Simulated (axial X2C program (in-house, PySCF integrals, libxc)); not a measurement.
**DbN⁺: from the state search to constants**

What are the state, bond length, wavenumber and bond energy of DbN⁺, and what does spin–orbit coupling change?

The runs use an in-house X2C program for linear molecules on PySCF integrals; all-electron X2C, Db dyall-v3z, N dyall-v3z.

All values are calculated.

**1. Input**

task.json

```json
{"zs": [105, 7], "q": 1, "bas": ["dyall-v3z", "dyall-v3z"], "levels": ["PBE0", "HF", "PBE", "BP86"], "cc": false, "r0": 1.96, "npts": 10, "nst": 2, "ntry": 6}
```

Keys: zs atomic numbers; q charge; bas basis sets; levels methods (HF also brings MP2); cc coupled cluster on or off; r0 starting distance in Å; npts points asked for on the curve; nst determinants followed; ntry starts of the search.

Started as:

```console
> python so2c.py task.json out
```

Spin-free means the one-electron spin-free X2C Hamiltonian; two-component (2c) means X2C with spin–orbit coupling and atomic mean-field two-electron Coulomb and Gaunt terms. Basis: Db dyall-v3z contracted to [15s16p12d9f2g], N dyall-v3z contracted to [6s6p2d1f]; Gaussian nuclei, density fitting. Masses: Db 268.000 u, N 14.003 u.

Notation: σ, π±, δ± give the projection m of an orbital's angular momentum (0, ±1, ±2), α and β its spin, Λ and M_S the sums; ω is the projection of a spinor's total angular momentum and Ω the sum. Logs are in hartree.

The results follow Hamiltonian by Hamiltonian and level by level.

**2. Search for the lowest determinant**

PBE0 moves the distance from 1.960 Å to 1.738 Å and compares determinants there.

Spin-free determinants:

| ΔE (eV) | state | open shells |
| --- | --- | --- |
| 0.00 | M_S = 1/2, Λ = 0 | beyond closed shells: σα |
| 1.12 | M_S = 1/2, Λ = 1 | beyond closed shells: π+α, π+β, π-α |
| 1.91 | M_S = 3/2, Λ = 1 | beyond closed shells: σα, π+α, π-α, π-β, δ+α |
| 1.91 | M_S = 3/2, Λ = 3 | beyond closed shells: σα, π+α, π+β, π-α, δ+α |

Two-component determinants:

| ΔE (eV) | state | open shells |
| --- | --- | --- |
| 0.00 | Ω = 1/2 | excess of +ω over −ω: ω = 1/2 |

**3. PBE0, spin-free**

State followed: M_S = 1/2, Λ = 0 (beyond closed shells: σα). The scan is laid around 1.738 Å, a first estimate of the minimum, and this SCF restarts from the orbitals of the search.

The SCF at the reference distance of 1.738 Å:

```text
spin-free X2C-1e  PBE0
basis functions 245  fitting functions 1203  grid points 5073
iter        total energy     max residual
   1     -39576.244903408     1.40e-05
   2     -39576.244903422     1.70e-05
   3     -39576.244903426     2.11e-05
   4     -39576.244903432     9.23e-06
   5     -39576.244903439     5.34e-06
   6     -39576.244903441     2.80e-06
converged
one-electron -53861.98960626  Coulomb 14697.08973068  exact exchange -155.79561852  xc functional -479.33839094  nuclear repulsion 223.78898160
```

Along the bond, energies from the lowest point:

```tsv
R (Å)	E (eV)	μ (D)	HOMO (eV)	LUMO (eV)	iterations
1.634	0.3419	-4.13	-13.85	-10.94	14
1.686	0.0738	-4.24	-13.94	-11.00	14
1.738	0.0000	-4.28	-13.94	-11.04	6
1.799	0.1012	-4.25	-13.95	-11.07	17
1.860	0.3525	-4.12	-13.97	-11.08	18
1.938	0.8212	-3.74	-13.91	-11.09	19
```

Dipoles are positive if N is the positive end and refer to the centre of mass.

Outer orbitals at the reference distance:

```tsv
symmetry	occupied	ε (eV)	atomic character
δ-α	yes	-34.76	100% Db f
δ+α	yes	-34.76	100% Db f
δ-β	yes	-34.71	100% Db f
δ+β	yes	-34.71	100% Db f
σα	yes	-34.70	98% Db f
σβ	yes	-34.57	98% Db f
π-α	yes	-34.56	100% Db f
π+α	yes	-34.56	100% Db f
π+β	yes	-34.47	100% Db f
π-β	yes	-34.47	100% Db f
σβ	yes	-25.42	58% N s, 16% Db d, 9% Db s
σα	yes	-25.40	58% N s, 17% Db d, 9% Db s
π+α	yes	-14.56	49% N p, 46% Db d
π-α	yes	-14.56	49% N p, 46% Db d
π-β	yes	-14.54	52% N p, 41% Db d, 2% Db f
π+β	yes	-14.54	52% N p, 41% Db d, 2% Db f
σα	yes	-14.18	55% Db s, 28% N p, 8% Db p
σα	yes	-14.03	41% Db d, 38% N p, 11% Db s
σβ	yes	-13.94	60% N p, 12% Db d, 10% Db s
σβ	no	-11.04	58% Db s, 30% Db d, 6% N p
δ+α	no	-10.15	100% Db d
δ-α	no	-10.15	100% Db d
δ+β	no	-9.18	100% Db d
```

PBE0 fields in the half plane through the axis: z from -2.4 to 3.9 Å across, distance from the axis 0.15 to 2.25 Å upwards; Db lies at z = 0 and N at z = 1.738 Å; the ELF is damped to zero where the density is low.

log10 density (e/bohr³). Ten even steps from ' ' (-5.25 ) to '@' (2.15 ):
```
......::::::::::::::::::::::::::......      
....::::----------------------::::::....    
..::::--------==========----------::::....  
::::------======================----::::....
::::----====++++++++++++++++++======--::::..
::----====++++******++++++++++++++==----::..
::----==++++**######************++++==--::::
::--====++**##%%@@%%##******##****++==--::::
```

ELF. Ten even steps from '0' (0.00 ) to '9' (0.94 ):
```
0000122211100000000000
0001344322211100000000
0013443322233221100000
0123332211245544321000
0123322222246766653100
0223334554347888886300
1223345555448879998510
1223355676438167998620
```

Re = 1.735 Å, ωe = 1070 cm⁻¹, Be = 0.4207 cm⁻¹, De = 4.77 eV, μ = -4.28 D.

**4. HF, spin-free**

The SCF at the reference distance of 1.738 Å:

```text
spin-free X2C-1e  HF
basis functions 245  fitting functions 1203  grid points 5073
iter        total energy     max residual
   1     -39564.293368067     2.20e+00
   2     -39564.345955086     1.14e-02
   3     -39564.346865697     1.34e-02
   4     -39564.348140832     1.13e-02
   5     -39564.348989722     3.24e-03
   6     -39564.349290049     3.35e-03
   7     -39564.349863245     3.05e-03
   8     -39564.350291949     3.04e-03
   9     -39564.350491585     3.15e-03
  10     -39564.349782987     2.98e-03
  11     -39564.346350943     3.66e-03
  12     -39564.346256650     3.05e-03
  13     -39564.344300394     4.18e-03
  14     -39564.352599529     5.78e-03
  15     -39564.352095659     5.49e-03
  16     -39564.352348891     3.94e-03
  17     -39564.353115324     3.11e-03
  18     -39564.353443385     2.99e-03
  19     -39564.355112025     1.14e-03
  20     -39564.355144845     1.38e-03
  21     -39564.355009120     1.81e-03
  22     -39564.355181146     3.65e-04
  23     -39564.355182335     1.54e-04
  24     -39564.355183277     5.04e-05
  25     -39564.355183275     4.31e-05
  26     -39564.355183357     2.30e-05
  27     -39564.355183384     8.51e-06
  28     -39564.355183389     3.06e-06
  29     -39564.355183389     1.00e-07
converged
one-electron -53863.10027066  Coulomb 14698.36928939  exact exchange -623.41318373  xc functional 0.00000000  nuclear repulsion 223.78898160
```

No constants are quoted: the points don't follow one smooth fit.

**5. PBE, spin-free**

Output at 1.738 Å:

```text
spin-free X2C-1e  PBE
basis functions 245  fitting functions 1203  grid points 5073
iter        total energy     max residual
   1     -39577.891862425     7.35e-01
   2     -39577.891063549     3.13e-02
   3     -39577.691090805     1.71e-01
   4     -39577.898107457     9.25e-03
   5     -39577.898744609     9.84e-03
   6     -39577.899426826     1.62e-03
   7     -39577.899446506     9.84e-04
   8     -39577.899451810     2.20e-04
   9     -39577.899452493     6.67e-05
  10     -39577.899452530     7.91e-06
  11     -39577.899452532     4.37e-06
converged
one-electron -53860.13925820  Coulomb 14695.19360104  exact exchange 0.00000000  xc functional -636.74277697  nuclear repulsion 223.78898160
```

Re = 1.772 Å, ωe = 1006 cm⁻¹, Be = 0.4035 cm⁻¹, De = 5.67 eV, μ = -3.53 D.

**6. BP86, spin-free**

The SCF at the reference distance of 1.738 Å:

```text
spin-free X2C-1e  BP86
basis functions 245  fitting functions 1203  grid points 5073
iter        total energy     max residual
   1     -39581.530556203     8.69e-01
   2     -39581.530811255     3.12e-02
   3     -39581.335641385     1.69e-01
   4     -39581.537740222     8.02e-03
   5     -39581.538577182     7.10e-03
   6     -39581.538905655     1.89e-03
   7     -39581.538933487     9.74e-04
   8     -39581.538938433     2.20e-04
   9     -39581.538939161     3.20e-05
  10     -39581.538939192     8.88e-06
  11     -39581.538939195     4.01e-06
  12     -39581.538939195     8.34e-07
converged
one-electron -53860.81960493  Coulomb 14695.90765811  exact exchange 0.00000000  xc functional -640.41597398  nuclear repulsion 223.78898160
```

Re = 1.773 Å, ωe = 997 cm⁻¹, Be = 0.4028 cm⁻¹, De = 5.67 eV, μ = -3.50 D.

**7. Correlated methods, spin-free**

Correlated methods: 31 electrons correlated (frozen shells, counted by type: Db 5 s, 4 p, 3 d, 1 f; N 1 s), 277 virtual spinors in MP2.

MP2: No constants are quoted: the reference is strongly spin-contaminated.

**8. A higher determinant, spin-free**

State: M_S = 1/2, Λ = 1 (beyond closed shells: π+α, π+β, π-α).

Output at the reference distance:

```text
spin-free X2C-1e  PBE0
basis functions 245  fitting functions 1203  grid points 5073
iter        total energy     max residual
   1     -39576.203861176     1.78e-05
   2     -39576.203861180     2.11e-05
   3     -39576.203861182     1.46e-05
   4     -39576.203861184     9.29e-06
converged
one-electron -53859.36016142  Coulomb 14694.44715338  exact exchange -155.78969342  xc functional -479.29014133  nuclear repulsion 223.78898160
```

```tsv
R (Å)	E above the lowest PBE0 point (eV)
1.634	2.170
1.686	1.520
1.738	1.117
1.799	0.891
1.860	0.868
1.938	1.053
```

No constants are quoted: too few points lie around the minimum for a second fit to confirm the first.

**9. The spin-free curves together**

Energy (eV) of the followed determinant, spin-free, from each level's lowest point:

```tsv
R (Å)	PBE0	HF	MP2 (spin-contaminated)	PBE	BP86
1.634	0.342	0.302	0.014	0.552	0.564
1.686	0.074	0.092	0.000	0.188	0.196
1.738	0.000	0.015	0.549	0.012	0.017
1.799	0.101	0.000	1.338	0.000	0.000
1.860	0.353	0.034	2.040	0.151	0.144
1.938	0.821	0.135	2.785	0.515	0.500
```

**10. PBE0, 2c**

State followed: Ω = 1/2 (excess of +ω over −ω: ω = 1/2). The scan is laid around 1.738 Å, a first estimate of the minimum, and this SCF restarts from the orbitals of the search.

The SCF at the reference distance of 1.738 Å:

```text
two-component X2C + atomic mean field  PBE0
basis functions 245  fitting functions 1203  grid points 5073
iter        total energy     max residual
   1     -39697.637618694     2.35e-05
   2     -39697.637618713     2.64e-05
   3     -39697.637618718     2.37e-05
   4     -39697.637618724     1.88e-05
   5     -39697.637618732     9.68e-06
   6     -39697.637618734     1.57e-06
converged
one-electron -53947.50082264  Coulomb 14712.64918358  exact exchange -156.20675907  xc functional -481.12844178  nuclear repulsion 223.78898160  atomic mean-field constant -49.23976042
```

Along the bond, energies from the lowest point:

```tsv
R (Å)	E (eV)	μ (D)	HOMO (eV)	LUMO (eV)	iterations
1.634	0.3344	-4.01	-13.91	-10.97	14
1.686	0.0717	-4.11	-14.00	-11.01	14
1.738	0.0000	-4.15	-13.98	-11.04	6
1.799	0.0993	-4.11	-13.94	-11.05	18
1.860	0.3436	-4.01	-13.91	-11.05	20
1.938	0.7954	-3.80	-13.88	-11.04	23
```

Dipoles are positive if N is the positive end and refer to the centre of mass.

Outer spinors at the reference distance:

```tsv
ω	occupied	ε (eV)	atomic character	λ mixture
7/2	yes	-33.72	100% Db f	100% φ
-7/2	yes	-33.66	100% Db f	100% φ
5/2	yes	-33.29	100% Db f	88% δ, 12% φ
-5/2	yes	-33.25	100% Db f	89% δ, 11% φ
1/2	yes	-33.12	98% Db f	54% σ, 46% π
3/2	yes	-33.09	100% Db f	73% π, 27% δ
-1/2	yes	-33.08	98% Db f	57% σ, 43% π
-3/2	yes	-33.03	100% Db f	75% π, 25% δ
-1/2	yes	-25.51	57% N s, 16% Db d, 10% Db p	98% σ, 2% π
1/2	yes	-25.44	57% N s, 17% Db d, 10% Db p	98% σ, 2% π
1/2	yes	-14.93	48% N p, 41% Db d, 3% Db s	86% π, 14% σ
-1/2	yes	-14.90	48% N p, 44% Db d, 2% Db p	88% π, 12% σ
-3/2	yes	-14.55	52% N p, 42% Db d, 2% Db f	98% π, 2% δ
3/2	yes	-14.55	49% N p, 46% Db d, 2% Db f	99% π, 1% δ
1/2	yes	-14.23	44% N p, 39% Db s, 9% Db p	100% σ
-1/2	yes	-14.00	59% N p, 13% Db d, 12% Db s	91% σ, 9% π
1/2	yes	-13.98	42% Db d, 27% N p, 24% Db s	86% σ, 14% π
-1/2	no	-11.04	56% Db s, 30% Db d, 8% N p	97% σ, 3% π
-3/2	no	-10.60	97% Db d, 2% N p	97% δ, 3% π
5/2	no	-9.69	99% Db d	100% δ
3/2	no	-9.67	96% Db d, 2% N p	97% δ, 3% π
```

PBE0 fields in the half plane through the axis: z from -2.4 to 3.9 Å across, distance from the axis 0.15 to 2.25 Å upwards; Db lies at z = 0 and N at z = 1.738 Å; the ELF is damped to zero where the density is low.

log10 density (e/bohr³). Ten even steps from '0' (-5.27 ) to '9' (2.14 ):
```
1112222232222222111000
1122333333333332221100
1223334444443333322110
2233344444444444333211
2233445555555554443221
2334455666555555543321
2334556777666666554322
2344567898766676654322
```

ELF. Ten even steps from ' ' (0.00 ) to '@' (0.94 ):
```
        ..::::::......                      
      ..--====--::::::......                
    ..----==----::::::----::::....          
  ..::------::::....::--++====----::..      
  ..::----::::::::::::==**********++--..    
  ::::------====++==--==##%%%%%%%%%%**--    
..::::----==++++++++====%%####@@@@@@%%++..  
..::::----++++**##**==--%%..**##@@@@%%**::  
```

Re = 1.735 Å, ωe = 1059 cm⁻¹, Be = 0.4208 cm⁻¹, De = 4.06 eV, μ = -4.15 D.

**11. HF, 2c**

The SCF at the reference distance of 1.738 Å:

```text
two-component X2C + atomic mean field  HF
basis functions 245  fitting functions 1203  grid points 5073
iter        total energy     max residual
   1     -39685.129454178     2.24e+00
   2     -39685.183952712     1.42e-02
   3     -39685.185156975     1.51e-02
   4     -39685.186674327     1.29e-02
   5     -39685.187770185     3.17e-03
   6     -39685.188164989     4.19e-03
   7     -39685.188986365     3.86e-03
   8     -39685.189509282     3.86e-03
   9     -39685.189607795     3.90e-03
  10     -39685.187796082     3.30e-03
  11     -39685.184907471     3.09e-03
  12     -39685.184924140     2.40e-03
  13     -39685.184465796     1.81e-03
  14     -39685.183862429     3.68e-03
  15     -39685.184730732     2.12e-03
  16     -39685.185272739     2.39e-03
  17     -39685.185088777     3.91e-03
  18     -39685.185208637     4.32e-03
  19     -39685.185422996     3.42e-03
  20     -39685.185383313     2.85e-03
  21     -39685.185219884     2.01e-03
  22     -39685.185094493     1.98e-03
  23     -39685.185038747     1.71e-03
  24     -39685.184984091     1.60e-03
  25     -39685.184642990     1.49e-03
  26     -39685.184735520     1.48e-03
  27     -39685.184820646     1.40e-03
  28     -39685.184828064     1.31e-03
  29     -39685.184855046     1.00e-03
  30     -39685.184854120     1.08e-03
  31     -39685.184828093     6.43e-04
  32     -39685.184800567     6.07e-04
  33     -39685.184810819     4.39e-04
  34     -39685.184818840     2.66e-04
  35     -39685.184823130     1.07e-04
  36     -39685.184823837     4.14e-05
  37     -39685.184824119     3.24e-05
  38     -39685.184823930     7.42e-06
  39     -39685.184823932     5.09e-06
  40     -39685.184823929     3.43e-06
  41     -39685.184823930     2.18e-06
converged
one-electron -53947.71414422  Coulomb 14712.97100927  exact exchange -624.99091016  xc functional 0.00000000  nuclear repulsion 223.78898160  atomic mean-field constant -49.23976042
```

On the way the iterations pass 0.130 eV below the final energy, so this may not be the lowest solution of its occupation.

No constants are quoted: only 4 points converged.

**12. PBE, 2c**

Output at 1.738 Å:

```text
two-component X2C + atomic mean field  PBE
basis functions 245  fitting functions 1203  grid points 5073
iter        total energy     max residual
   1     -39699.475828318     7.48e-01
   2     -39699.474233137     3.22e-02
   3     -39699.238035671     1.85e-01
   4     -39699.481821329     8.73e-03
   5     -39699.482765181     9.99e-03
   6     -39699.483453244     1.35e-03
   7     -39699.483468820     7.93e-04
   8     -39699.483472227     1.50e-04
   9     -39699.483472659     4.59e-05
  10     -39699.483472685     1.42e-05
  11     -39699.483472687     4.28e-06
converged
one-electron -53945.91824376  Coulomb 14711.02963049  exact exchange 0.00000000  xc functional -639.14408060  nuclear repulsion 223.78898160  atomic mean-field constant -49.23976042
```

Re = 1.771 Å, ωe = 991 cm⁻¹, Be = 0.4039 cm⁻¹, De = 5.01 eV, μ = -3.45 D.

**13. BP86, 2c**

Output at 1.738 Å:

```text
two-component X2C + atomic mean field  BP86
basis functions 245  fitting functions 1203  grid points 5073
iter        total energy     max residual
   1     -39703.158849862     8.85e-01
   2     -39703.157168582     3.44e-02
   3     -39702.896839446     1.93e-01
   4     -39703.165485623     9.09e-03
   5     -39703.167058401     7.42e-03
   6     -39703.167404694     1.97e-03
   7     -39703.167437365     8.95e-04
   8     -39703.167441087     1.85e-04
   9     -39703.167441600     4.06e-05
  10     -39703.167441636     4.83e-06
  11     -39703.167441637     2.86e-06
converged
one-electron -53946.57701239  Coulomb 14711.72199684  exact exchange 0.00000000  xc functional -642.86164728  nuclear repulsion 223.78898160  atomic mean-field constant -49.23976042
```

Re = 1.773 Å, ωe = 982 cm⁻¹, Be = 0.403 cm⁻¹, De = 4.97 eV, μ = -3.41 D.

**14. MP2, 2c**

Correlated methods: 31 electrons correlated (frozen shells, counted by type: Db 5 s, 4 p, 3 d, 1 f; N 1 s), 277 virtual spinors in MP2.

MP2: No constants are quoted: the scan has only 4 points.

**15. The 2c curves together**

Energy (eV) of the followed determinant, 2c, from each level's lowest point:

```tsv
R (Å)	PBE0	HF	MP2 (spin-contaminated)	PBE	BP86
1.634	0.334	0.217	0.612	0.537	0.553
1.686	0.072	0.000	0.695	0.179	0.190
1.738	0.000	0.200	0.386	0.009	0.015
1.799	0.099	0.420	0.000	0.000	0.000
1.860	0.344	n/a	n/a	0.147	0.140
1.938	0.795	n/a	n/a	0.496	0.479
```

The whole job took 6.7 min on 1 thread of Arm Neoverse N1, shared host; peak memory 0.47 GiB.

**16. What came out**

Lowest determinant that the search found at its distance, spin-free: M_S = 1/2, Λ = 0 (beyond closed shells: σα).

Lowest determinant that the search found at its distance, 2c: Ω = 1/2 (excess of +ω over −ω: ω = 1/2).

```json
{"Hamiltonian": "spin-free", "level": "PBE0", "Re (Å)": "1.735", "ωe (cm⁻¹)": "1070", "De (eV)": "4.77", "μ (D)": "-4.28"}
{"Hamiltonian": "spin-free", "level": "PBE", "Re (Å)": "1.772", "ωe (cm⁻¹)": "1006", "De (eV)": "5.67", "μ (D)": "-3.53"}
{"Hamiltonian": "spin-free", "level": "BP86", "Re (Å)": "1.773", "ωe (cm⁻¹)": "997", "De (eV)": "5.67", "μ (D)": "-3.50"}
{"Hamiltonian": "2c", "level": "PBE0", "Re (Å)": "1.735", "ωe (cm⁻¹)": "1059", "De (eV)": "4.06", "μ (D)": "-4.15"}
{"Hamiltonian": "2c", "level": "PBE", "Re (Å)": "1.771", "ωe (cm⁻¹)": "991", "De (eV)": "5.01", "μ (D)": "-3.45"}
{"Hamiltonian": "2c", "level": "BP86", "Re (Å)": "1.773", "ωe (cm⁻¹)": "982", "De (eV)": "4.97", "μ (D)": "-3.41"}
```

Dipoles are positive if N is the positive end and refer to the centre of mass. No constants: spin-free HF (the points don't follow one smooth fit); spin-free MP2 (the reference is strongly spin-contaminated); 2c HF (only 4 points converged); 2c MP2 (the scan has only 4 points).

Time per point (s) on 1 thread of Arm Neoverse N1, shared host (2c runs); the times are rough: PBE0 3.5, PBE 0.97, BP86 0.96.

What this shows: At PBE0, going from spin-free to two-component changes Re by 0 mÅ, ωe by -1.1 %, which is small (part of it comes from the scalar share of the two-electron terms). It costs about 1.7 times the time. De moves by -0.70 eV; both De rest on single-determinant atoms, which can miss part of an open shell's spin–orbit lowering.

De refers to Db+ + N, each in the lowest determinant found, which need not be this curve's own limit. The state is a single determinant with fixed occupations, the lowest that a limited PBE0 search found. Dissociation energies refer to the lowest single-determinant-based atoms at the same level and basis. Density functionals use the spin component along the axis (collinear).
